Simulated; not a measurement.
# BeGaH3: a trial structure relaxed, part 3 of 3

Where does this trial cell of BeGaH3 go when cell and atoms are let free?

DFT PBE, scalar-relativistic, plane waves, PAW. Earlier steps stand in the parts before.

**4. Full relaxation**

The end of the coarse run is made exact in the group found at a tolerance of 0.06 Å and reduced to its primitive cell.

input.yaml

```yaml
crystal:
  lattice:
    - [-1.9333848136, 1.9333848136, 2.7628440893]
    - [1.9333848136, -1.9333848136, 2.7628440893]
    - [1.9333848136, 1.9333848136, -2.7628440893]
  atoms:
    - { symbol: Be, position: [0.8153553685, 0.8153553685, 0.0] }
    - { symbol: Ga, position: [0.394091864, 0.394091864, 0.0] }
    - { symbol: H, position: [0.3162912104, 0.8162912104, 0.5] }
    - { symbol: H, position: [0.8162912104, 0.3162912104, 0.5] }
    - { symbol: H, position: [0.0737064468, 0.0737064468, 0.0] }
basis:
  ecutwfc: 420
kpoints:
  mp_grid: { grid: [14, 14, 14] }
hamiltonian:
  xc: pbe
scf:
  occupations: { method: gaussian, width: 0.1 }
output:
  forces: true
  stress: true
  eigenvalues: true
  write_density: true
  write_potential: true
  elf: true
  volumetric_format: npy
relax:
  adjacent_minimum: "off"
  f_tol: 0.01
  max_steps: 80
  cell: { stress_tol: 0.05 }
```

Command:

```bash
> dft run input.yaml --threads 1 --pin off --max-ram 2560MiB --backend cpu --events-out ev --progress --plain --runs-dir out
```

The log of the run:

```text
Warning: RAYON_NUM_THREADS=1 ignored (pool sized by the plan → 1); use --threads N
Engine: dft, x86_64-unknown-linux-gnu
Pseudopotentials: kind: paw
Pseudopotential: Be, paw, valence charge 2, recommended cutoff 420 eV (normal), Be.paw
Pseudopotential: Ga, paw, valence charge 13, recommended cutoff 420 eV (normal), Ga.paw
Pseudopotential: H, paw, valence charge 1, recommended cutoff 420 eV (normal), H.paw
Functional definition: PBE
  parameter kappa = 0.804
  parameter beta = 0.06672455060314922
  exchange = pbe_x(kappa = kappa, mu = beta*pi^2/3)
  correlation = pbe_c(beta = beta)
Crystal: 5 atoms, lattice volume = 41.310 Å³
Basis set: ecut = 420 eV, 837 PW (Γ), exchange–correlation on 54×54×54 points (8 copies of the dense FFT grid, shifted against one another)
Bands: 14, of which v1, the nominal top of the filled ones, is band 9 counted from 1 (8 counted from 0)
Symmetry: 8 space group operations
Space group: I4mm (ITA 107), of the structure as read, at distance tolerance 3.5e-5 Å
k-points: 244 of 2744 (time reversal used)
Non-local potential: Be, projectors of the file, l = 0: 2, l = 1: 2, l = 2: 1
Non-local potential: Ga, projectors of the file, l = 0: 2, l = 1: 2, l = 2: 3, l = 3: 1
Non-local potential: H, projectors of the file, l = 0: 2, l = 1: 1
PAW form: soft (Blöchl's): semilocal exchange-correlation on the pseudo side does not see the compensation charge
PAW one-centre angular grid: Be, 110 points (default); XC on 64 Gauss nodes
PAW one-centre angular grid: Ga, 590 points (default); XC on 64 Gauss nodes
PAW one-centre angular grid: H, 110 points (default); XC on 64 Gauss nodes
Initial density: superposition of atomic densities (neutral atoms: chi_scale 0, normalization atom), corrected by the library's trained network
Initial wavefunctions: pseudopotential atomic-orbital guess
Functional: x = pbe(κ = 0.804, μ = 0.2195149727645171), c = pbe(β = 0.06672455060314922)
SCF iter   1: F=—  HF=-3921.448432 eV  |F-HF|=—  |Δ(HF+E_count)|=         —  Δρ=2.82e-3  dr2=3.58e-3  ethr=1.77e-3  ⟨swp⟩=5.1  Hψ=19446  notcnv=0
preconditioner: auto → Kerker (q_TF=auto, 2.376 Å⁻¹)  [metal: Δε(μ)=0.008 eV  Ē_g=15.668 eV  σ=0.100 eV  W_gap=0.04  n_scr=14 (ndim 8)  ℏωp=24.5 eV  f_vac=0.000  D(μ)=0.56/eV (n_scr^D=0)]
SCF iter   2: F=—  HF=-3921.447801 eV  |F-HF|=—  |Δ(HF+E_count)|=   6.31e-4  Δρ=2.07e-3  dr2=1.86e-3  ethr=1.99e-5  ⟨swp⟩=2.0  Hψ=6603  notcnv=0
SCF iter   3: F=—  HF=-3921.447866 eV  |F-HF|=—  |Δ(HF+E_count)|=   6.46e-5  Δρ=9.16e-4  dr2=3.17e-4  ethr=1.04e-5  ⟨swp⟩=2.4  Hψ=5235  notcnv=0
SCF iter   4: F=—  HF=-3921.447621 eV  |F-HF|=—  |Δ(HF+E_count)|=   2.45e-4  Δρ=3.62e-4  dr2=3.88e-5  ethr=1.76e-6  ⟨swp⟩=2.0  Hψ=5362  notcnv=0
SCF iter   5: F=—  HF=-3921.447612 eV  |F-HF|=—  |Δ(HF+E_count)|=   8.39e-6  Δρ=1.41e-4  dr2=6.38e-6  ethr=2.16e-7  ⟨swp⟩=2.0  Hψ=4484  notcnv=0
SCF iter   6: F=—  HF=-3921.447613 eV  |F-HF|=—  |Δ(HF+E_count)|=   4.16e-7  Δρ=2.22e-5  dr2=1.78e-7  ethr=3.54e-8  ⟨swp⟩=3.0  Hψ=5469  notcnv=0
SCF iter   7: F=-3921.447613 eV  HF=-3921.447613 eV  |F-HF|=8.89e-9  |Δ(HF+E_count)|=   3.13e-8  Δρ=4.30e-6  dr2=1.01e-8  ethr=5.56e-10  ⟨swp⟩=10.3  Hψ=23437  notcnv=0
SCF 1 converged in 7 iterations: F = -3921.447613 eV  dr2 = 1.01e-8
relax step   1: F+E_penalty+E_count = -3921.44761252 eV  Δ(F+E_penalty+E_count) = +0.000e0 eV  max|allowed force component| = 3.729e-2 eV/Å  Δτ_max = 0.0000 Å  P = -0.128 GPa  Ω = 41.310 Å³  (7 SCF iters, dr2 threshold 1.00e-7 eV, accepted)
Crystal: 5 atoms, lattice volume = 41.220 Å³
Initial density: handed on by an earlier stage of this run
Initial wavefunctions: those handed on with the density
iter 1 solved again at ethr=3.99e-7 eV; its pass at ethr=3.10e-3 eV (dr2=7.19e-5 eV) is discarded
SCF iter   1: F=—  HF=-3921.447913 eV  |F-HF|=—  |Δ(HF+E_count)|=         —  Δρ=4.70e-4  dr2=7.25e-5  ethr=3.99e-7  ⟨swp⟩=2.1  Hψ=21657  notcnv=0
preconditioner: auto → Kerker (q_TF=auto, 2.376 Å⁻¹)  [metal: Δε(μ)=0.027 eV  Ē_g=15.683 eV  σ=0.100 eV  W_gap=0.15  n_scr=14 (ndim 8)  ℏωp=24.5 eV  f_vac=0.000  D(μ)=0.55/eV (n_scr^D=0)]
SCF iter   2: F=—  HF=-3921.447907 eV  |F-HF|=—  |Δ(HF+E_count)|=   5.08e-6  Δρ=2.69e-4  dr2=2.73e-5  ethr=3.99e-7  ⟨swp⟩=1.0  Hψ=3416  notcnv=0
SCF iter   3: F=—  HF=-3921.447900 eV  |F-HF|=—  |Δ(HF+E_count)|=   7.44e-6  Δρ=3.58e-5  dr2=5.04e-7  ethr=1.52e-7  ⟨swp⟩=2.4  Hψ=4485  notcnv=0
SCF iter   4: F=—  HF=-3921.447900 eV  |F-HF|=—  |Δ(HF+E_count)|=   8.28e-8  Δρ=2.46e-5  dr2=1.89e-7  ethr=1.13e-9  ⟨swp⟩=9.0  Hψ=27286  notcnv=0
SCF iter   5: F=-3921.447900 eV  HF=-3921.447900 eV  |F-HF|=6.75e-9  |Δ(HF+E_count)|=   1.23e-7  Δρ=5.45e-6  dr2=8.73e-9  ethr=1.05e-9  ⟨swp⟩=8.1  Hψ=21753  notcnv=0
SCF 2 converged in 5 iterations: F = -3921.447900 eV  dr2 = 8.73e-9
relax step   2: F+E_penalty+E_count = -3921.44789999 eV  Δ(F+E_penalty+E_count) = -2.875e-4 eV  max|allowed force component| = 3.230e-2 eV/Å  Δτ_max = 0.0060 Å  P = +0.026 GPa  Ω = 41.220 Å³  energy of the carried Pulay correction = +9.464e-5 eV  (5 SCF iters, dr2 threshold 2.04e-7 eV, accepted)
Crystal: 5 atoms, lattice volume = 41.211 Å³
iter 1 solved again at ethr=2.72e-7 eV; its pass at ethr=3.10e-3 eV (dr2=4.90e-5 eV) is discarded
SCF iter   1: F=—  HF=-3921.447986 eV  |F-HF|=—  |Δ(HF+E_count)|=         —  Δρ=3.58e-4  dr2=4.86e-5  ethr=2.72e-7  ⟨swp⟩=1.8  Hψ=18825  notcnv=0
preconditioner: auto → Kerker (q_TF=auto, 2.376 Å⁻¹)  [metal: Δε(μ)=0.028 eV  Ē_g=15.684 eV  σ=0.100 eV  W_gap=0.16  n_scr=14 (ndim 8)  ℏωp=24.5 eV  f_vac=0.000  D(μ)=0.55/eV (n_scr^D=0)]
SCF iter   2: F=—  HF=-3921.447982 eV  |F-HF|=—  |Δ(HF+E_count)|=   4.19e-6  Δρ=2.07e-4  dr2=1.75e-5  ethr=2.70e-7  ⟨swp⟩=1.0  Hψ=3416  notcnv=0
SCF iter   3: F=—  HF=-3921.447976 eV  |F-HF|=—  |Δ(HF+E_count)|=   5.67e-6  Δρ=2.21e-5  dr2=1.68e-7  ethr=9.71e-8  ⟨swp⟩=2.6  Hψ=4612  notcnv=0
SCF iter   4: F=—  HF=-3921.447976 eV  |F-HF|=—  |Δ(HF+E_count)|=   4.67e-8  Δρ=1.39e-5  dr2=5.65e-8  ethr=3.62e-10  ⟨swp⟩=8.4  Hψ=22500  notcnv=0
SCF iter   5: F=-3921.447976 eV  HF=-3921.447976 eV  |F-HF|=1.88e-9  |Δ(HF+E_count)|=   5.02e-8  Δρ=3.00e-6  dr2=2.83e-9  ethr=3.14e-10  ⟨swp⟩=7.4  Hψ=18151  notcnv=0
SCF 3 converged in 5 iterations: F = -3921.447976 eV  dr2 = 2.83e-9
relax step   3: F+E_penalty+E_count = -3921.44797619 eV  Δ(F+E_penalty+E_count) = -7.620e-5 eV  max|allowed force component| = 2.691e-3 eV/Å  Δτ_max = 0.0032 Å  P = +0.015 GPa  Ω = 41.211 Å³  energy of the carried Pulay correction = +1.042e-4 eV  (5 SCF iters, dr2 threshold 6.52e-8 eV, accepted)
Initial wavefunctions: pseudopotential atomic-orbital guess (no wavefunctions were taken with the density)
iter 1 solved again at ethr=1.10e-6 eV; its pass at ethr=3.10e-3 eV (dr2=1.98e-4 eV) is discarded
SCF iter   1: F=—  HF=-3921.447869 eV  |F-HF|=—  |Δ(HF+E_count)|=         —  Δρ=9.29e-6  dr2=6.98e-9  ethr=1.10e-6  ⟨swp⟩=2.0  Hψ=26917  notcnv=0
eigensolver tolerance schedule: the retry pair's looser diagonalisation over-reported the residual by 28346.65 of it (diagonalisation noise at an unbounded share of the residual, at the tolerance the schedule requests for it); recorded, not acted on — ethr = c·dr2/N_el stays at c = 1.0e-1
preconditioner: auto → Kerker (q_TF=auto, 2.376 Å⁻¹)  [metal: Δε(μ)=0.029 eV  Ē_g=15.683 eV  σ=0.100 eV  W_gap=0.16  n_scr=14 (ndim 8)  ℏωp=24.5 eV  f_vac=0.000  D(μ)=0.55/eV (n_scr^D=0)]
SCF iter   2: F=—  HF=-3921.447875 eV  |F-HF|=—  |Δ(HF+E_count)|=   6.05e-6  Δρ=5.36e-6  dr2=3.11e-9  ethr=3.88e-11  ⟨swp⟩=2.3  Hψ=5775  notcnv=0
SCF iter   3: F=—  HF=-3921.447875 eV  |F-HF|=—  |Δ(HF+E_count)|=   7.68e-9  Δρ=1.16e-6  dr2=2.96e-10  ethr=1.73e-11  ⟨swp⟩=2.2  Hψ=4702  notcnv=0
SCF iter   4: F=—  HF=-3921.447875 eV  |F-HF|=—  |Δ(HF+E_count)|=  2.86e-10  Δρ=4.20e-7  dr2=7.01e-11  ethr=1.64e-12  ⟨swp⟩=2.0  Hψ=5618  notcnv=0
SCF iter   5: F=-3921.447875 eV  HF=-3921.447875 eV  |F-HF|=0.00e0  |Δ(HF+E_count)|=  1.41e-11  Δρ=1.99e-7  dr2=9.24e-12  ethr=1.00e-12  ⟨swp⟩=5.0  Hψ=13253  notcnv=0
SCF 4 converged in 5 iterations: F = -3921.447875 eV  dr2 = 9.24e-12
relax step   4: F+E_penalty+E_count = -3921.44787542 eV  Δ(F+E_penalty+E_count) = +1.008e-4 eV  max|allowed force component| = 2.634e-3 eV/Å  Δτ_max = 0.0000 Å  P = +0.014 GPa  Ω = 41.211 Å³  stress off target by 2.17e-2 GPa  SCF on the basis re-selected at this cell (its energy is not comparable with the rows above)  (5 SCF iters)
basis re-selected at this cell: Δ(F+E_penalty+E_count) = +1.008e-4 eV, ΔP = -0.001 GPa vs the last step (what re-selecting the basis moved, of the pressure what is left beyond the Pulay correction that the steps carried, after the strain that the cell walked since its last selection, with what the two solves' SCF thresholds leave and, on support functions, any second-order correction that the steps lacked; it is no measure of the basis error at this ecutwfc). This SCF's stress stands 2.17e-2 GPa from its target on what of the cell is left free (relax.cell.stress_tol is 5.00e-2 GPa) and its largest allowed force component is 2.63e-3 eV/Å (relax.f_tol is 1.00e-2 eV/Å): within both
SCF converged after 5 iterations
Free energy (F): -3921.447875 eV
Harris-Foulkes:  -3921.447875 eV  (|F-HF|=0.00e0)
Internal energy: -3921.445118 eV  (E = F + TS)
E sigma→0 (E₀):  -3921.446497 eV
Entropy (-TS):   -0.002757 eV (-0.551 meV/atom)
Fermi energy:    6.298455 eV
--- Per-component energies (eV) ---
  E_band       = -79.334283
  E_kinetic    = 173.463397
  E_local      = -2144.517517  (includes V_loc(G=0)·N_el)
  E_nonlocal   = 432.161569
  E_hartree    = 991.388177
  E_xc         = -114.795117
  E_vxc        = -112.273010  (∫ρ·V_xc dr)
  E_paw        = -2047.726205  (= ΣΔE_a)
  E_vpaw       = -410.941408  (= ΣTr[D̂ρ^β])
  E_aug_tail   = -0.003574  (compensation charges beyond the density's cutoff)
  E_ewald      = -1211.415848
  E_smearing   = -0.002757  (= −TS)
  E_closure    = -0.000000  (closes the sum)
  Σ components = -3921.447875   (vs F -3921.447875, Δ=0.00e0)
--- Forces (eV/Å), atoms counted from 1 ---
  atom   1  Be     0.00000000    -0.00000000    -0.00070082
  atom   2  Ga    -0.00000000     0.00000000    -0.00263432
  atom   3  H     -0.00000000     0.00000000     0.00073698
  atom   4  H      0.00000000    -0.00000000     0.00073698
  atom   5  H      0.00000000    -0.00000000     0.00186098
  max |Σ_I F_I| component: 1.96e-7 eV/Å
--- Stress (GPa, compression-positive) ---
        0.021702      -0.000000       0.000000
       -0.000000       0.021702      -0.000000
        0.000000      -0.000000      -0.000349
  P = ⅓ Tr σ = 0.0144 GPa (0.144 kbar)
--- Band table (eV; the first three rows and the last of 244) ---
  k-point 0: bands = ["-8.8544", "-8.7784", "-8.7683", "-8.7191", "-8.7191", "-5.4602", "4.2378", "4.7027", "8.0622", "8.0622", "9.4320", "10.3688", "12.5325", "12.5325"]
  k-point 1: bands = ["-8.8502", "-8.7779", "-8.7693", "-8.7203", "-8.7175", "-5.3662", "4.1112", "4.2885", "7.6957", "8.6344", "8.9556", "10.8198", "12.2220", "12.6840"]
  k-point 2: bands = ["-8.8384", "-8.7798", "-8.7693", "-8.7238", "-8.7130", "-5.0841", "3.4833", "3.7749", "6.9195", "7.8379", "9.8669", "11.5517", "11.6849", "13.0113"]
  k-point 243: bands = ["-8.8854", "-8.8428", "-8.7543", "-8.6811", "-8.6811", "-2.0425", "-0.0895", "3.2915", "3.7396", "5.1589", "5.1589", "15.0893", "15.9230", "15.9230"]
--- Relaxed structure (3 steps of the walk, 3 accepted, 1 SCFs on fresh bases) ---
  F+E_penalty+E_count = -3921.44787542 eV   max|allowed force component| = 2.634e-3 eV/Å   (the final SCF, on the basis selected at the relaxed cell)
  cell:  # Å, volume = 41.2109 Å³
    - [-1.9303235211420227, 1.9303235211420227, 2.7649799410853846]
    - [1.9303235211420227, -1.9303235211420227, 2.7649799410853846]
    - [1.9303235211420227, 1.9303235211420227, -2.7649799410853846]
  atoms:
    - { symbol: Be, position: [0.814737014968162, 0.814737014968162, -1.5027801479942035e-19] }
    - { symbol: Ga, position: [0.39362651715234653, 0.39362651715234653, -1.1885950584287606e-19] }
    - { symbol: H, position: [0.3168186775916753, 0.8168186775916753, 0.5] }
    - { symbol: H, position: [0.8168186775916753, 0.3168186775916753, 0.5] }
    - { symbol: H, position: [0.073735212796141, 0.073735212796141, 9.923714990435511e-21] }
```

Wall time 2.2 min (1 thread of Intel Xeon at 2.50GHz (Skylake/Cascade Lake), shared host); peak memory 0.51 GiB.

The steps of the relaxation:

| step | energy from step 1 (eV/cell) | largest force component (eV/Å) | pressure (GPa) | volume (Å³) |
| --- | --- | --- | --- | --- |
| 1 | 0.0000 | 0.0373 | -0.13 | 41.31 |
| 2 | -0.0003 | 0.0323 | 0.03 | 41.22 |
| 3 | -0.0004 | 0.0027 | 0.02 | 41.21 |
| 4 | -0.0003 | 0.0026 | 0.01 | 41.21 |

Step 1 is the start. Step 4 repeats the geometry before it on a plane-wave basis chosen anew for that cell, so its energy need not be comparable with the rows above.

Lengths and angles in the start's conventional setting:

|  | before | after | change |
| --- | --- | --- | --- |
| a (Å) | 3.867 | 3.861 | -0.2 % |
| b (Å) | 3.867 | 3.861 | -0.2 % |
| c (Å) | 5.526 | 5.530 | +0.1 % |
| volume (Å³/atom) | 8.26 | 8.24 | -0.2 % |
| shortest distance (Å) | 1.428 | 1.432 | +0.3 % |
| space group (0.01 Å) | I4mm | I4mm | same |

The run keeps the 8 symmetry operations of the start, so it could not have lowered the symmetry.

Axes a, b and c in the maps are those of this run's conventional cell (a, b, c = 3.861, 3.861, 5.530 Å).

Density in a lattice plane of the grid's cell (edges 3.86 and 5.53 Å, at 0.000 of the third edge), which holds Be and Ga and H.

Values in e/Å³, 12 rows by 8 columns:
```
 0.37  0.26  0.16  0.24  0.39  0.24  0.16  0.26
 0.07  0.15  0.21  0.51  1.51  0.51  0.21  0.15
 0.19  0.19  0.18  0.33  0.64  0.33  0.18  0.19
 0.32  0.24  0.14  0.12  0.13  0.12  0.14  0.24
 0.46  0.32  0.14  0.07  0.05  0.07  0.14  0.32
 2.20  0.86  0.23  0.10  0.09  0.10  0.23  0.86
39.94  5.33  0.37  0.28  0.39  0.28  0.37  5.32
17.72  2.77  0.36  0.53  1.51  0.53  0.36  2.77
 0.71  0.41  0.20  0.33  0.64  0.33  0.20  0.41
 0.61  0.32  0.12  0.11  0.13  0.11  0.12  0.32
 1.81  0.53  0.11  0.05  0.05  0.05  0.11  0.53
 0.86  0.41  0.12  0.08  0.09  0.08  0.12  0.41
```
Columns run along the first of these edges and rows up along the second, over one cell in 8 and 12 even steps from the bottom left corner. Atoms in the plane (fractional): Be at (0.00, 0.81), Ga at (0.00, 0.39), H at (0.50, 0.32), H at (0.50, 0.82), H at (0.00, 0.07).

ELF in the same plane.

Ten even steps from ' ' (0.00) to '@' (1.00):
```
@@@@##==::::==**##**==::::==##@@
====------++##@@@@@@##++------==
      ::++##@@@@@@@@@@##++::    
      --++##@@@@@@@@@@##++--    
  ..::--==**%%@@@@@@%%**==--::..
******++--==++##%%##++==--++****
%%%%##**--::..::--::..::--**##%%
######**==..          ..==**####
========--::          ::--======
..::------::..........::------::
    ..::::--==**##**==--::::..  
--  ..::::==##@@@@@@##==::::..  
    ..::::++%%@@@@@@%%++::::..  
  ....::::++@@@@@@@@@@++::::....
::::::::::==%%@@@@@@%%==::::::::
====--::..::++##%%##++::..::--==
@@@@##==..  ..::--::..  ..==##@@
@@@@@@##::              ::##@@@@
@@@@@@##::              ::##@@@@
@@@@@@**::..............::**@@@@
```
Columns run along the first of these edges and rows up along the second, over one cell in 16 and 20 even steps from the bottom left corner. Atoms in the plane (fractional): Be at (0.00, 0.81), Ga at (0.00, 0.39), H at (0.50, 0.32), H at (0.50, 0.82), H at (0.00, 0.07).

Both are smooth fields of the valence electrons: close to the nuclei they are not physical.

Outside the cores ELF peaks at 1.00 at H; 0.89 on the Be–Ga line, 1.0 Å from Be.

**5. Variant: xc_grid 2, xc rpbe, dr2_threshold 1.0e-05, ecutwfc left out**

Changes to input.yaml since step 4:

```diff
@@ -12,3 +12,3 @@
 basis:
-  ecutwfc: 420
+  xc_grid: 2
 kpoints:
@@ -16,13 +16,10 @@
 hamiltonian:
-  xc: pbe
+  xc: rpbe
 scf:
   occupations: { method: gaussian, width: 0.1 }
+  convergence: { dr2_threshold: 1.0e-05 }
 output:
   forces: true
+  eigenvalues: true
   stress: true
-  eigenvalues: true
-  write_density: true
-  write_potential: true
-  elf: true
-  volumetric_format: npy
 relax:
```

Command:

```bash
> dft run input.yaml --threads 1 --pin off --max-ram 2560MiB --backend cpu --events-out ev --progress --plain --runs-dir out
```

The log of the run, cut to the lines that bear on the results:

```text
Warning: scf.convergence.dr2_threshold = 1e-5 eV is looser than this run's default, which is 1e-7 eV or tighter. The error in the forces grows as the threshold's square root, so leave the key out unless less accurate forces are enough
Warning: relax.cell: scf.convergence.dr2_threshold = 1e-5 eV is looser than the 5e-10 eV advised for a relaxation that steers and ends on the stress (1e-10 eV for each atom of the cell: 5). What an SCF threshold leaves in a stress goes as its square root, and in the free energy as the [...]
Warning: RAYON_NUM_THREADS=1 ignored (pool sized by the plan → 1); use --threads N
[...]
[... 1 set-up line as earlier in the session ...]
[...]
  F+E_penalty+E_count = -3928.10183493 eV   max|allowed force component| = 6.703e-3 eV/Å   (the final SCF, on the basis selected at the relaxed cell)
  cell:  # Å, volume = 42.4117 Å³
    - [-1.9492105106941964, 1.9492105106941964, 2.79066549475249]
    - [1.9492105106941964, -1.9492105106941964, 2.79066549475249]
    - [1.9492105106941964, 1.9492105106941964, -2.79066549475249]
  atoms:
    - { symbol: Be, position: [0.8152448121485499, 0.8152448121485499, 3.0176689537446758e-18] }
    - { symbol: Ga, position: [0.39335613515531453, 0.39335613515531453, 1.2665678220711618e-18] }
    - { symbol: H, position: [0.3170630669886132, 0.8170630669886132, 0.5000000000000001] }
    - { symbol: H, position: [0.8170630669886132, 0.3170630669886132, 0.5000000000000001] }
    - { symbol: H, position: [0.0730090188189095, 0.0730090188189095, 7.935955815744723e-20] }
```

Wall time 2.8 min (1 thread of Intel Xeon at 2.50GHz (Skylake/Cascade Lake), shared host); peak memory 0.5 GiB.

| run | ending | energy change | pressure (GPa) | gap (eV) | force (eV/Å) | cycles | time |
| --- | --- | --- | --- | --- | --- | --- | --- |
| step 4 | converged | - | 0.0 | 0.00 | 0.00 | - | 2.2 min |
| variant | converged | not comparable | 0.0 | 0.00 | 0.01 | - | 2.8 min |

Total energies don't compare across a change of functional; the final volume goes from 41.21 to 42.41 Å³.

**6. Results**

What follows sums up all 3 parts. Changes of volume or cell count from the first structure of part 1.

| quantity | value |
| --- | --- |
| symmetry at the end (tolerance 0.05 Å) | space group I4mm (No. 107) |
| conventional cell | a = 3.861 Å, b = 3.861 Å, c = 5.530 Å, α = 90.00°, β = 90.00°, γ = 90.00° |
| volume | 8.24 Å³/atom |
| energy over the elements (uncorrected; H, N, O, F and Cl as molecules) | +0.39 eV/atom |
| gap on the mesh | none (metal) |

**Reading.** The space group I4mm (No. 107) is kept, and the volume per atom shrinks by 14.6 % from the first guess. With a positive formation energy it can't be a ground state. No finished test with a distortion of lower symmetry is shown, so the end may be a saddle point.
